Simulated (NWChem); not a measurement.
Molecule: C4H8; SMILES C=CCC

Computed with NWChem. Pople sets run with spherical d functions. B3LYP is NWChem's, with the RPA form of VWN correlation. Each level has its own optimisation; frequencies are unscaled. Brackets give each atom's bonded neighbours. One conformer.

```csv
level,r C–C [C(CCH)–C(CHH)] (Å),r C–H [C(CHH)–H(C)] (Å),r C–C [C(CCH)–C(CCHH)] (Å),r C–H [C(CCH)–H(C)] (Å),highest harmonic frequency (cm⁻¹),lowest (cm⁻¹),zero-point energy (kcal/mol),dipole (D)
Hartree-Fock/STO-3G,1.308,1.081,1.524,1.085,3809,100,80.9,0.27
Hartree-Fock/3-21G,1.316,1.074,1.509,1.077,3385,106,73.2,0.30
Hartree-Fock/6-31G*,1.319,1.076,1.505,1.080,3401,115,72.9,0.29
B3LYP/6-31G*,1.334,1.088,1.505,1.092,3233,110,68.4,0.34
"LDA (Slater exchange, VWN5)/def2-SVP",1.336,1.105,1.486,1.110,3162,106,65.6,0.43
PBE/def2-SVP,1.344,1.102,1.504,1.107,3163,105,65.9,0.41
BLYP/def2-SVP,1.346,1.102,1.513,1.107,3137,105,65.7,0.39
PBE0/def2-SVP,1.334,1.094,1.497,1.099,3258,107,68.1,0.39
```
